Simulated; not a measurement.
# P4O: from a guess to a relaxed structure, part 2 of 3

Where does this trial cell of P4O go when cell and atoms are let free?

DFT PBE, scalar-relativistic, plane waves, PAW. Earlier steps stand in the parts before.

## Step 3: A loose first relaxation

File input.yaml:

```yaml
crystal:
  lattice:
    - [3.49836996, -3.67353127, 0.0]
    - [3.49836996, 3.67353127, 0.0]
    - [0.0, 0.0, 3.14142944]
  atoms:
    - { symbol: P, position: [0.81059999, 0.18940001, 0.5] }
    - { symbol: P, position: [0.18940001, 0.81059999, 0.5] }
    - { symbol: P, position: [0.2852, 0.2852, 0.0] }
    - { symbol: P, position: [0.7148, 0.7148, 0.0] }
    - { symbol: O, position: [0.0, 0.0, 0.0] }
basis:
  ecutwfc: 420
kpoints:
  mp_grid: { grid: [4, 4, 6] }
hamiltonian:
  xc: pbe
scf:
  occupations: { method: gaussian, width: 0.1 }
  lower_state_search: "off"
output:
  forces: true
  stress: true
  eigenvalues: true
relax:
  adjacent_minimum: "off"
  f_tol: 0.04
  max_steps: 70
  cell: { stress_tol: 0.4 }
```

Started as:

```console
dft run input.yaml --threads 1 --pin off --max-ram 2048MiB --backend cpu --events-out ev --progress --plain --runs-dir out
```

Output:

```text
Warning: RAYON_NUM_THREADS=1 ignored (pool sized by the plan → 1); use --threads N
Engine: dft, aarch64-unknown-linux-gnu
Pseudopotentials: kind: paw
Pseudopotential: P, paw, valence charge 5, recommended cutoff 420 eV (normal), P.paw
Pseudopotential: O, paw, valence charge 6, recommended cutoff 420 eV (normal), O.paw
Functional definition: PBE
  parameter kappa = 0.804
  parameter beta = 0.06672455060314922
  exchange = pbe_x(kappa = kappa, mu = beta*pi^2/3)
  correlation = pbe_c(beta = beta)
Crystal: 5 atoms, lattice volume = 80.743 Å³
Basis set: ecut = 420 eV, 1577 PW (Γ), exchange–correlation on 72×72×48 points (8 copies of the dense FFT grid, shifted against one another)
Bands: 18, of which v1, the nominal top of the filled ones, is band 13 counted from 1 (12 counted from 0)
Symmetry: 8 space group operations
Space group: Cmmm (ITA 65), of the structure as read, at distance tolerance 4.3e-5 Å
k-points: 28 of 96
Non-local potential: P, projectors of the file, l = 0: 2, l = 1: 2, l = 2: 2
Non-local potential: O, projectors of the file, l = 0: 2, l = 1: 2, l = 2: 1
PAW form: soft (Blöchl's): semilocal exchange-correlation on the pseudo side does not see the compensation charge
PAW one-centre angular grid: P, 110 points (default); XC on 64 Gauss nodes
PAW one-centre angular grid: O, 110 points (default); XC on 64 Gauss nodes
Initial density: superposition of atomic densities (neutral atoms: chi_scale 0, normalization atom), corrected by the library's trained network
Initial wavefunctions: pseudopotential atomic-orbital guess
Functional: x = pbe(κ = 0.804, μ = 0.2195149727645171), c = pbe(β = 0.06672455060314922)
SCF iter   1: F=—  HF=-3581.876588 eV  |F-HF|=—  |Δ(HF+E_count)|=         —  Δρ=8.01e-3  dr2=6.36e-2  ethr=1.77e-3  ⟨swp⟩=7.5  Hψ=3183  notcnv=0
preconditioner: auto → Kerker (q_TF=auto, 2.259 Å⁻¹)  [metal: Δε(μ)=0.012 eV  Ē_g=7.567 eV  σ=0.100 eV  W_gap=0.07  n_scr=10 (ndim 8)  ℏωp=20.2 eV  f_vac=0.000  D(μ)=3.95/eV (n_scr^D=38)]
SCF iter   2: F=—  HF=-3581.868802 eV  |F-HF|=—  |Δ(HF+E_count)|=   7.79e-3  Δρ=4.13e-3  dr2=1.74e-2  ethr=2.45e-4  ⟨swp⟩=1.4  Hψ=747  notcnv=0
SCF iter   3: F=—  HF=-3581.865982 eV  |F-HF|=—  |Δ(HF+E_count)|=   2.82e-3  Δρ=6.87e-4  dr2=5.30e-4  ethr=6.69e-5  ⟨swp⟩=2.3  Hψ=722  notcnv=0
SCF iter   4: F=—  HF=-3581.865946 eV  |F-HF|=—  |Δ(HF+E_count)|=   3.58e-5  Δρ=2.13e-4  dr2=3.33e-5  ethr=2.04e-6  ⟨swp⟩=2.5  Hψ=766  notcnv=0
SCF iter   5: F=—  HF=-3581.865912 eV  |F-HF|=—  |Δ(HF+E_count)|=   3.49e-5  Δρ=3.10e-5  dr2=8.31e-7  ethr=1.28e-7  ⟨swp⟩=2.4  Hψ=818  notcnv=0
SCF iter   6: F=-3581.865912 eV  HF=-3581.865912 eV  |F-HF|=6.58e-9  |Δ(HF+E_count)|=   1.34e-7  Δρ=6.76e-6  dr2=5.38e-8  ethr=3.85e-10  ⟨swp⟩=9.0  Hψ=2690  notcnv=0
SCF 1 converged in 6 iterations: F = -3581.865912 eV  dr2 = 5.38e-8
relax step   1: F+E_penalty+E_count = -3581.86591166 eV  Δ(F+E_penalty+E_count) = +0.000e0 eV  max|allowed force component| = 2.110e0 eV/Å  Δτ_max = 0.0000 Å  P = +0.900 GPa  Ω = 80.743 Å³  (6 SCF iters, dr2 threshold 1.00e-7 eV, accepted)
Crystal: 5 atoms, lattice volume = 71.897 Å³
Basis set: ecut = 420 eV, 1399 PW (Γ), exchange–correlation on 72×72×48 points (8 copies of the dense FFT grid, shifted against one another)
Initial density: handed on by an earlier stage of this run
Initial wavefunctions: those handed on with the density
iter 1 solved again at ethr=1.32e-3 eV; its pass at ethr=3.10e-3 eV (dr2=3.42e-1 eV) is discarded
SCF iter   1: F=—  HF=-3583.036622 eV  |F-HF|=—  |Δ(HF+E_count)|=         —  Δρ=1.35e-2  dr2=3.45e-1  ethr=1.32e-3  ⟨swp⟩=1.0  Hψ=3751  notcnv=0
preconditioner: auto → Kerker (q_TF=auto, 2.303 Å⁻¹)  [metal: Δε(μ)=0.017 eV  Ē_g=9.057 eV  σ=0.100 eV  W_gap=0.10  n_scr=10 (ndim 8)  ℏωp=22.3 eV  f_vac=0.000  D(μ)=3.79/eV (n_scr^D=38)]
SCF iter   2: F=—  HF=-3582.994372 eV  |F-HF|=—  |Δ(HF+E_count)|=   4.22e-2  Δρ=7.60e-3  dr2=1.15e-1  ethr=1.32e-3  ⟨swp⟩=1.5  Hψ=525  notcnv=0
SCF iter   3: F=—  HF=-3582.972868 eV  |F-HF|=—  |Δ(HF+E_count)|=   2.15e-2  Δρ=1.47e-3  dr2=1.95e-3  ethr=4.42e-4  ⟨swp⟩=2.2  Hψ=773  notcnv=0
SCF iter   4: F=—  HF=-3582.972763 eV  |F-HF|=—  |Δ(HF+E_count)|=   1.05e-4  Δρ=4.23e-4  dr2=9.76e-5  ethr=7.51e-6  ⟨swp⟩=2.4  Hψ=817  notcnv=0
SCF iter   5: F=—  HF=-3582.972759 eV  |F-HF|=—  |Δ(HF+E_count)|=   3.71e-6  Δρ=6.88e-5  dr2=3.76e-6  ethr=3.75e-7  ⟨swp⟩=2.5  Hψ=860  notcnv=0
SCF iter   6: F=-3582.972760 eV  HF=-3582.972760 eV  |F-HF|=1.75e-8  |Δ(HF+E_count)|=   4.10e-7  Δρ=1.52e-5  dr2=1.41e-7  ethr=1.92e-9  ⟨swp⟩=7.9  Hψ=2560  notcnv=0
SCF 2 converged in 6 iterations: F = -3582.972760 eV  dr2 = 1.41e-7
relax step   2: F+E_penalty+E_count = -3582.97275993 eV  Δ(F+E_penalty+E_count) = -1.107e0 eV  max|allowed force component| = 2.427e0 eV/Å  Δτ_max = 0.1889 Å  P = +3.519 GPa  Ω = 71.897 Å³  energy of the carried Pulay correction = +8.628e-3 eV  (6 SCF iters, dr2 threshold 5.00e-7 eV, accepted)
Crystal: 5 atoms, lattice volume = 66.215 Å³
Basis set: ecut = 420 eV, 1273 PW (Γ), exchange–correlation on 72×72×48 points (8 copies of the dense FFT grid, shifted against one another)
iter 1 solved again at ethr=1.67e-3 eV; its pass at ethr=3.10e-3 eV (dr2=4.33e-1 eV) is discarded
SCF iter   1: F=—  HF=-3584.134103 eV  |F-HF|=—  |Δ(HF+E_count)|=         —  Δρ=1.77e-2  dr2=4.39e-1  ethr=1.67e-3  ⟨swp⟩=1.0  Hψ=3650  notcnv=0
preconditioner: auto → Kerker (q_TF=auto, 2.335 Å⁻¹)  [metal: Δε(μ)=0.094 eV  Ē_g=9.451 eV  σ=0.100 eV  W_gap=0.49  n_scr=10 (ndim 8)  ℏωp=23.3 eV  f_vac=0.000  D(μ)=1.97/eV (n_scr^D=10)]
SCF iter   2: F=—  HF=-3584.069427 eV  |F-HF|=—  |Δ(HF+E_count)|=   6.47e-2  Δρ=9.87e-3  dr2=1.42e-1  ethr=1.67e-3  ⟨swp⟩=1.0  Hψ=504  notcnv=0
SCF iter   3: F=—  HF=-3584.039962 eV  |F-HF|=—  |Δ(HF+E_count)|=   2.95e-2  Δρ=1.71e-3  dr2=1.52e-3  ethr=5.45e-4  ⟨swp⟩=2.2  Hψ=835  notcnv=0
SCF iter   4: F=—  HF=-3584.040073 eV  |F-HF|=—  |Δ(HF+E_count)|=   1.11e-4  Δρ=4.16e-4  dr2=1.24e-4  ethr=5.83e-6  ⟨swp⟩=1.9  Hψ=676  notcnv=0
SCF iter   5: F=—  HF=-3584.040076 eV  |F-HF|=—  |Δ(HF+E_count)|=   2.67e-6  Δρ=7.94e-5  dr2=4.71e-6  ethr=4.78e-7  ⟨swp⟩=2.6  Hψ=882  notcnv=0
SCF iter   6: F=-3584.040076 eV  HF=-3584.040076 eV  |F-HF|=5.52e-9  |Δ(HF+E_count)|=   6.61e-7  Δρ=1.84e-5  dr2=2.01e-7  ethr=1.92e-9  ⟨swp⟩=7.6  Hψ=2546  notcnv=0
SCF 3 converged in 6 iterations: F = -3584.040076 eV  dr2 = 2.01e-7
relax step   3: F+E_penalty+E_count = -3584.04007643 eV  Δ(F+E_penalty+E_count) = -1.067e0 eV  max|allowed force component| = 2.137e0 eV/Å  Δτ_max = 0.1948 Å  P = +9.086 GPa  Ω = 66.215 Å³  energy of the carried Pulay correction = +1.472e-2 eV  (6 SCF iters, dr2 threshold 5.00e-7 eV, accepted)
[... from here on, the SCF cycles and remarks between the steps are left out ...]
relax step   4: F+E_penalty+E_count = -3584.65851686 eV  Δ(F+E_penalty+E_count) = -6.184e-1 eV  max|allowed force component| = 1.011e0 eV/Å  Δτ_max = 0.1974 Å  P = +16.108 GPa  Ω = 65.044 Å³  energy of the carried Pulay correction = +1.603e-2 eV  (6 SCF iters, dr2 threshold 5.00e-7 eV, accepted)
relax step   5: F+E_penalty+E_count = -3585.24018695 eV  Δ(F+E_penalty+E_count) = -5.817e-1 eV  max|allowed force component| = 2.951e-1 eV/Å  Δτ_max = 0.0509 Å  P = +2.789 GPa  Ω = 72.444 Å³  energy of the carried Pulay correction = +8.065e-3 eV  (7 SCF iters, dr2 threshold 5.00e-7 eV, accepted)
relax step   6: F+E_penalty+E_count = -3585.42216012 eV  Δ(F+E_penalty+E_count) = -1.820e-1 eV  max|allowed force component| = 6.862e-1 eV/Å  Δτ_max = 0.1011 Å  P = -1.158 GPa  Ω = 75.396 Å³  energy of the carried Pulay correction = +5.098e-3 eV  (6 SCF iters, dr2 threshold 5.00e-7 eV, accepted)
relax step   7: F+E_penalty+E_count = -3585.47310248 eV  Δ(F+E_penalty+E_count) = -5.094e-2 eV  max|allowed force component| = 2.907e-1 eV/Å  Δτ_max = 0.0647 Å  P = -0.234 GPa  Ω = 73.780 Å³  energy of the carried Pulay correction = +6.708e-3 eV  (6 SCF iters, dr2 threshold 5.00e-7 eV, accepted)
relax step   8: F+E_penalty+E_count = -3585.51850031 eV  Δ(F+E_penalty+E_count) = -4.540e-2 eV  max|allowed force component| = 4.375e-1 eV/Å  Δτ_max = 0.0200 Å  P = +0.113 GPa  Ω = 73.724 Å³  energy of the carried Pulay correction = +6.765e-3 eV  (6 SCF iters, dr2 threshold 5.00e-7 eV, accepted)
relax step   9: F+E_penalty+E_count = -3585.60448626 eV  Δ(F+E_penalty+E_count) = -8.599e-2 eV  max|allowed force component| = 5.751e-1 eV/Å  Δτ_max = 0.0545 Å  P = +1.226 GPa  Ω = 73.080 Å³  energy of the carried Pulay correction = +7.416e-3 eV  (6 SCF iters, dr2 threshold 5.00e-7 eV, accepted)
relax step  10: F+E_penalty+E_count = -3585.73847486 eV  Δ(F+E_penalty+E_count) = -1.340e-1 eV  max|allowed force component| = 5.632e-1 eV/Å  Δτ_max = 0.0470 Å  P = +2.035 GPa  Ω = 73.308 Å³  energy of the carried Pulay correction = +7.185e-3 eV  (6 SCF iters, dr2 threshold 5.00e-7 eV, accepted)
relax step  11: F+E_penalty+E_count = -3585.88894252 eV  Δ(F+E_penalty+E_count) = -1.505e-1 eV  max|allowed force component| = 3.637e-1 eV/Å  Δτ_max = 0.0557 Å  P = +3.153 GPa  Ω = 73.850 Å³  energy of the carried Pulay correction = +6.637e-3 eV  (6 SCF iters, dr2 threshold 5.00e-7 eV, accepted)
relax step  12: F+E_penalty+E_count = -3586.07491767 eV  Δ(F+E_penalty+E_count) = -1.860e-1 eV  max|allowed force component| = 3.821e-1 eV/Å  Δτ_max = 0.0941 Å  P = +3.016 GPa  Ω = 76.776 Å³  energy of the carried Pulay correction = +3.749e-3 eV  (6 SCF iters, dr2 threshold 5.00e-7 eV, accepted)
relax step  13: F+E_penalty+E_count = -3586.13180277 eV  Δ(F+E_penalty+E_count) = -5.689e-2 eV  max|allowed force component| = 4.595e-1 eV/Å  Δτ_max = 0.0137 Å  P = +0.063 GPa  Ω = 79.599 Å³  energy of the carried Pulay correction = +1.062e-3 eV  (6 SCF iters, dr2 threshold 5.00e-7 eV, accepted)
relax step  14: F+E_penalty+E_count = -3586.14443484 eV  Δ(F+E_penalty+E_count) = -1.263e-2 eV  max|allowed force component| = 7.087e-2 eV/Å  Δτ_max = 0.0280 Å  P = -0.297 GPa  Ω = 81.129 Å³  energy of the carried Pulay correction = -3.548e-4 eV  (6 SCF iters, dr2 threshold 5.00e-7 eV, accepted)
relax step  15: F+E_penalty+E_count = -3586.14649874 eV  Δ(F+E_penalty+E_count) = -2.064e-3 eV  max|allowed force component| = 5.138e-2 eV/Å  Δτ_max = 0.0061 Å  P = +0.022 GPa  Ω = 80.831 Å³  energy of the carried Pulay correction = -8.041e-5 eV  (6 SCF iters, dr2 threshold 5.00e-7 eV, accepted)
relax step  16: F+E_penalty+E_count = -3586.14669096 eV  Δ(F+E_penalty+E_count) = -1.922e-4 eV  max|allowed force component| = 3.167e-2 eV/Å  Δτ_max = 0.0074 Å  P = +0.102 GPa  Ω = 80.716 Å³  energy of the carried Pulay correction = +2.549e-5 eV  (6 SCF iters, dr2 threshold 1.65e-7 eV, accepted)
relax step  17: F+E_penalty+E_count = -3586.25261341 eV  Δ(F+E_penalty+E_count) = -1.059e-1 eV  max|allowed force component| = 2.881e-2 eV/Å  Δτ_max = 0.0000 Å  P = +1.452 GPa  Ω = 80.716 Å³  stress off target by 3.53e0 GPa  SCF on the basis re-selected at this cell (its energy is not comparable with the rows above)  (7 SCF iters)
relax step  18: F+E_penalty+E_count = -3586.30132145 eV  Δ(F+E_penalty+E_count) = -4.871e-2 eV  max|allowed force component| = 7.182e-2 eV/Å  Δτ_max = 0.0337 Å  P = +0.359 GPa  Ω = 84.110 Å³  energy of the carried Pulay correction = -3.883e-3 eV  (6 SCF iters, dr2 threshold 5.00e-7 eV, accepted)
relax step  19: F+E_penalty+E_count = -3586.31782282 eV  Δ(F+E_penalty+E_count) = -1.650e-2 eV  max|allowed force component| = 8.782e-2 eV/Å  Δτ_max = 0.0353 Å  P = +0.299 GPa  Ω = 86.932 Å³  energy of the carried Pulay correction = -7.108e-3 eV  (6 SCF iters, dr2 threshold 5.00e-7 eV, accepted)
relax step  20: F+E_penalty+E_count = -3586.31808240 eV  Δ(F+E_penalty+E_count) = -2.596e-4 eV  max|allowed force component| = 5.470e-2 eV/Å  Δτ_max = 0.0067 Å  P = +0.075 GPa  Ω = 87.917 Å³  energy of the carried Pulay correction = -8.241e-3 eV  (6 SCF iters, dr2 threshold 5.00e-7 eV, accepted)
relax step  21: F+E_penalty+E_count = -3586.31856792 eV  Δ(F+E_penalty+E_count) = -4.855e-4 eV  max|allowed force component| = 3.131e-3 eV/Å  Δτ_max = 0.0039 Å  P = +0.000 GPa  Ω = 88.004 Å³  energy of the carried Pulay correction = -8.302e-3 eV  (6 SCF iters, dr2 threshold 5.00e-7 eV, accepted)
relax step  22: F+E_penalty+E_count = -3586.34266030 eV  Δ(F+E_penalty+E_count) = -2.409e-2 eV  max|allowed force component| = 2.792e-3 eV/Å  Δτ_max = 0.0000 Å  P = +0.394 GPa  Ω = 88.004 Å³  stress off target by 8.44e-1 GPa  SCF on the basis re-selected at this cell (its energy is not comparable with the rows above)  (6 SCF iters)
relax step  23: F+E_penalty+E_count = -3586.34857058 eV  Δ(F+E_penalty+E_count) = -5.910e-3 eV  max|allowed force component| = 4.093e-3 eV/Å  Δτ_max = 0.0210 Å  P = +0.246 GPa  Ω = 90.235 Å³  energy of the carried Pulay correction = -2.641e-3 eV  (6 SCF iters, dr2 threshold 5.00e-7 eV, accepted)
relax step  24: F+E_penalty+E_count = -3586.34876985 eV  Δ(F+E_penalty+E_count) = -1.993e-4 eV  max|allowed force component| = 3.767e-2 eV/Å  Δτ_max = 0.0143 Å  P = +0.010 GPa  Ω = 91.965 Å³  energy of the carried Pulay correction = -5.057e-3 eV  (6 SCF iters, dr2 threshold 4.26e-7 eV, accepted)
iter 1 solved again at ethr=2.20e-6 eV; its pass at ethr=3.10e-3 eV (dr2=5.72e-4 eV) is discarded
SCF iter   1: F=—  HF=-3586.355583 eV  |F-HF|=—  |Δ(HF+E_count)|=         —  Δρ=3.10e-4  dr2=1.36e-5  ethr=2.20e-6  ⟨swp⟩=3.2  Hψ=4646  notcnv=0
preconditioner: auto → Kerker (q_TF=auto, 2.210 Å⁻¹)  [metal: Δε(μ)=0.029 eV  Ē_g=9.310 eV  σ=0.100 eV  W_gap=0.16  n_scr=10 (ndim 8)  ℏωp=19.7 eV  f_vac=0.007  D(μ)=1.16/eV (n_scr^D=6)]
SCF iter   2: F=—  HF=-3586.355714 eV  |F-HF|=—  |Δ(HF+E_count)|=   1.31e-4  Δρ=1.49e-4  dr2=2.35e-6  ethr=5.24e-8  ⟨swp⟩=2.0  Hψ=843  notcnv=0
SCF iter   3: F=—  HF=-3586.355756 eV  |F-HF|=—  |Δ(HF+E_count)|=   4.15e-5  Δρ=2.44e-5  dr2=1.09e-7  ethr=9.04e-9  ⟨swp⟩=2.0  Hψ=850  notcnv=0
iter 4 did not close the SCF: its close was put off for the readings that it lacked (scf_convergence_deferred on its scf_iter line)
SCF iter   4: F=-3586.355757 eV  HF=-3586.355757 eV  |F-HF|=3.49e-9  |Δ(HF+E_count)|=   9.31e-7  Δρ=1.12e-6  dr2=1.15e-9  ethr=4.19e-10  ⟨swp⟩=2.0  Hψ=858  notcnv=0
iter 5 did not close the SCF: its close was put off for the readings that it lacked (scf_convergence_deferred on its scf_iter line)
SCF iter   5: F=-3586.355757 eV  HF=-3586.355757 eV  |F-HF|=3.01e-10  |Δ(HF+E_count)|=   3.39e-9  Δρ=3.36e-7  dr2=2.14e-10  ethr=4.41e-12  ⟨swp⟩=2.2  Hψ=808  notcnv=0
SCF iter   6: F=-3586.355757 eV  HF=-3586.355757 eV  |F-HF|=1.09e-11  |Δ(HF+E_count)|=  3.68e-10  Δρ=8.90e-8  dr2=1.36e-11  ethr=1.00e-12  ⟨swp⟩=3.5  Hψ=2309  notcnv=0
SCF 25 converged in 6 iterations: F = -3586.355757 eV  dr2 = 1.36e-11
relax step  25: F+E_penalty+E_count = -3586.35575690 eV  Δ(F+E_penalty+E_count) = -6.987e-3 eV  max|allowed force component| = 3.883e-2 eV/Å  Δτ_max = 0.0000 Å  P = +0.062 GPa  Ω = 91.965 Å³  stress off target by 1.50e-1 GPa  SCF on the basis re-selected at this cell (its energy is not comparable with the rows above)  (6 SCF iters)
basis re-selected at this cell: Δ(F+E_penalty+E_count) = -6.987e-3 eV, ΔP = +0.052 GPa vs the last step (what re-selecting the basis moved, of the pressure what is left beyond the Pulay correction that the steps carried, after the strain that the cell walked since its last selection, with what the two solves' SCF thresholds leave and, on support functions, any second-order correction that the steps lacked; it is no measure of the basis error at this ecutwfc). This SCF's stress stands 1.50e-1 GPa from its target on what of the cell is left free (relax.cell.stress_tol is 4.00e-1 GPa) and its largest allowed force component is 3.88e-2 eV/Å (relax.f_tol is 4.00e-2 eV/Å): within both
SCF converged after 6 iterations
Free energy (F): -3586.355757 eV
Harris-Foulkes:  -3586.355757 eV  (|F-HF|=1.09e-11)
Internal energy: -3586.349949 eV  (E = F + TS)
E sigma→0 (E₀):  -3586.352853 eV
Entropy (-TS):   -0.005808 eV (-1.162 meV/atom)
Fermi energy:    6.306424 eV
--- Per-component energies (eV) ---
  E_band       = -18.911264
  E_kinetic    = 448.653110
  E_local      = -894.596820  (includes V_loc(G=0)·N_el)
  E_nonlocal   = 183.057872
  E_hartree    = 320.684558
  E_xc         = -316.519086
  E_vxc        = -333.159346  (∫ρ·V_xc dr)
  E_paw        = -2433.865546  (= ΣΔE_a)
  E_vpaw       = -64.237565  (= ΣTr[D̂ρ^β])
  E_aug_tail   = 0.002305  (compensation charges beyond the density's cutoff)
  E_ewald      = -893.766343
  E_smearing   = -0.005808  (= −TS)
  E_closure    = -0.000000  (closes the sum)
  Σ components = -3586.355757   (vs F -3586.355757, Δ=0.00e0)
--- Forces (eV/Å), atoms counted from 1 ---
  atom   1  P      0.00000000     0.03252567     0.00000000
  atom   2  P     -0.00000000    -0.03252567    -0.00000000
  atom   3  P      0.03882531     0.00000000    -0.00000000
  atom   4  P     -0.03882531     0.00000000     0.00000000
  atom   5  O     -0.00000000     0.00000000     0.00000000
  max |Σ_I F_I| component: 3.94e-31 eV/Å
--- Stress (GPa, compression-positive) ---
        0.149745       0.000000      -0.000000
        0.000000       0.002099       0.000000
       -0.000000       0.000000       0.033841
  P = ⅓ Tr σ = 0.0619 GPa (0.619 kbar)
--- Band table (eV; the first three rows and the last of 28) ---
  k-point 0: bands = ["-12.9857", "-9.1829", "-5.6041", "-3.4415", "0.0163", "1.2376", "1.4519", "1.8506", "2.0269", "2.0292", "3.9821", "6.6067", "6.7853", "6.9153", "7.3116", "8.4696", "10.0393", "10.9507"]
  k-point 1: bands = ["-12.8186", "-8.8654", "-5.2326", "-3.1061", "-1.9966", "1.3726", "1.8418", "2.0984", "2.2163", "2.2400", "3.0820", "3.9105", "5.6306", "7.9211", "9.0466", "9.5367", "9.8047", "10.8103"]
  k-point 2: bands = ["-12.4450", "-7.9382", "-4.3692", "-4.1422", "-2.1855", "-0.9183", "0.3228", "2.4598", "2.5892", "3.2823", "3.3029", "3.3397", "5.0311", "7.3928", "7.7631", "8.4928", "8.9074", "9.2155"]
  k-point 27: bands = ["-12.2284", "-6.6814", "-6.0045", "-2.8651", "-1.9052", "-1.8329", "-1.6929", "1.1454", "3.3844", "3.6076", "3.6786", "5.4461", "6.0325", "6.6478", "7.2290", "7.6467", "8.4640", "9.6810"]
--- Relaxed structure (22 steps of the walk, 22 accepted, 3 SCFs on fresh bases) ---
  F+E_penalty+E_count = -3586.35575690 eV   max|allowed force component| = 3.883e-2 eV/Å   (the final SCF, on the basis selected at the relaxed cell)
  cell:  # Å, volume = 91.9651 Å³
    - [4.806577266182692, -3.029756237604738, -7.361626369523998e-17]
    - [4.806577266182692, 3.029756237604738, -7.361626369524001e-17]
    - [-6.610515773895742e-17, -6.124118590525466e-33, 3.15754386574793]
  atoms:
    - { symbol: P, position: [0.7590990400648859, 0.24090095993511407, 0.5] }
    - { symbol: P, position: [0.24090095993511407, 0.7590990400648859, 0.5] }
    - { symbol: P, position: [0.3854503784812765, 0.3854503784812765, -1.2394661665700733e-17] }
    - { symbol: P, position: [0.6145496215187234, 0.6145496215187234, 1.2394661665700739e-17] }
    - { symbol: O, position: [-1.9594932179328933e-19, 8.901620248910302e-19, 1.1648413450711623e-34] }
```

Run time: 80 s. Hardware: 1 thread of Arm Neoverse V1, shared host; peak memory 0.35 GiB.

Step by step:

| step | E - E(step 1) (eV/cell) | largest force component (eV/Å) | pressure (GPa) | volume (Å³) |
| --- | --- | --- | --- | --- |
| 1 | 0.0000 | 2.1097 | 0.90 | 80.74 |
| 2 | -1.1068 | 2.4268 | 3.52 | 71.90 |
| 3 | -2.1742 | 2.1366 | 9.09 | 66.22 |
| 4 | -2.7926 | 1.0112 | 16.11 | 65.04 |
| 5 | -3.3743 | 0.2951 | 2.79 | 72.44 |
| 6 | -3.5562 | 0.6862 | -1.16 | 75.40 |
| 7 | -3.6072 | 0.2907 | -0.23 | 73.78 |
| 8 | -3.6526 | 0.4375 | 0.11 | 73.72 |
| 9 | -3.7386 | 0.5751 | 1.23 | 73.08 |
| 10 | -3.8726 | 0.5632 | 2.03 | 73.31 |
| 11 | -4.0230 | 0.3637 | 3.15 | 73.85 |
| 12 | -4.2090 | 0.3821 | 3.02 | 76.78 |
| 13 | -4.2659 | 0.4595 | 0.06 | 79.60 |
| 14 | -4.2785 | 0.0709 | -0.30 | 81.13 |
| 15 | -4.2806 | 0.0514 | 0.02 | 80.83 |
| 16 | -4.2808 | 0.0317 | 0.10 | 80.72 |
| 17 | -4.3867 | 0.0288 | 1.45 | 80.72 |
| 18 | -4.4354 | 0.0718 | 0.36 | 84.11 |
| 19 | -4.4519 | 0.0878 | 0.30 | 86.93 |
| 20 | -4.4522 | 0.0547 | 0.07 | 87.92 |
| 21 | -4.4527 | 0.0031 | 0.00 | 88.00 |
| 22 | -4.4767 | 0.0028 | 0.39 | 88.00 |
| 23 | -4.4827 | 0.0041 | 0.25 | 90.23 |
| 24 | -4.4829 | 0.0377 | 0.01 | 91.97 |
| 25 | -4.4898 | 0.0388 | 0.06 | 91.97 |

Step 1 is the start. Steps 17, 22, 25 each repeat the geometry before them on a plane-wave basis chosen anew, so the energy can jump there without any move.

Lengths and angles in the start's conventional setting:

|  | before | after | change |
| --- | --- | --- | --- |
| a (Å) | 6.997 | 9.613 | +37.4 % |
| b (Å) | 7.347 | 6.060 | -17.5 % |
| c (Å) | 3.141 | 3.158 | +0.5 % |
| volume (Å³/atom) | 16.15 | 18.39 | +13.9 % |
| shortest distance (Å) | 1.995 | 2.150 | +7.8 % |
| space group (0.01 Å) | Cmmm | Cmmm | same |

The end holds layers, chains or molecules that no bond joins, and this functional has no dispersion term, so the space between them comes out too large.

The run keeps the 8 symmetry operations of the start, so it could not have lowered the symmetry.

(Continued in part 3 of 3.)
